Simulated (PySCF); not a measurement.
# C5H9B: the cost of one run

The runs use PySCF 2.14.0, with density-fitted response routines of our own; the level of theory stands in each step. All values are computed, except where a source is named. Atoms count from 0, in the outputs and in this text.

### 1 Starting geometry

15 atoms, charge 0, multiplicity 1; geometry from: GFN2-xTB.

Bonds of the start (Å): B0–C1 1.53, C1–C2 1.34, C2–C3 1.50, C3–C4 1.54, C4–C5 1.54, C5–C2 1.50, B0–H6 1.17, B0–H7 1.17, C1–H8 1.09, C3–H9 1.09, C3–H10 1.09, C4–H11 1.09, C4–H12 1.09, C5–H13 1.09, C5–H14 1.09.

### 2 Ultraviolet spectrum: CAM-B3LYP/def2-SVPD

What the job is given:

```
{"job": {"kind": "uv", "xc": "CAM-B3LYP", "basis": "def2-SVPD", "nstates": 8, "ntriplets": 3}, "charge": 0, "multiplicity": 1}
B      2.601360    -0.338565    -0.240675
C      1.308066     0.180193    -0.877504
C      0.104367     0.119632    -0.297714
C     -1.271727     0.554204    -0.721092
C     -1.819979     0.028931     0.618077
C     -0.397337    -0.404061     1.017860
H      3.617502    -0.249189    -0.814564
H      2.577230    -0.826521     0.822891
H      1.328295     0.634562    -1.864556
H     -1.648853     0.045794    -1.608604
H     -1.374620     1.628356    -0.875809
H     -2.252557     0.795906     1.256784
H     -2.528839    -0.790500     0.521504
H      0.013909     0.104992     1.887969
H     -0.261232    -1.475745     1.153520
```

With the program's defaults for keys left out, this is: TDDFT CAM-B3LYP/def2-SVPD, vertical, gas phase, core orbitals frozen in the response.

Run with:

```bash
OMP_NUM_THREADS=1 python probes_run.py task.json out
```

The driver reads the jobs from task.json and runs them one after another.

Q: Estimate the wall time and peak memory of this first job on 1 thread of Arm Neoverse N1, shared host.

About 58 s, with a peak of 0.86 GiB.
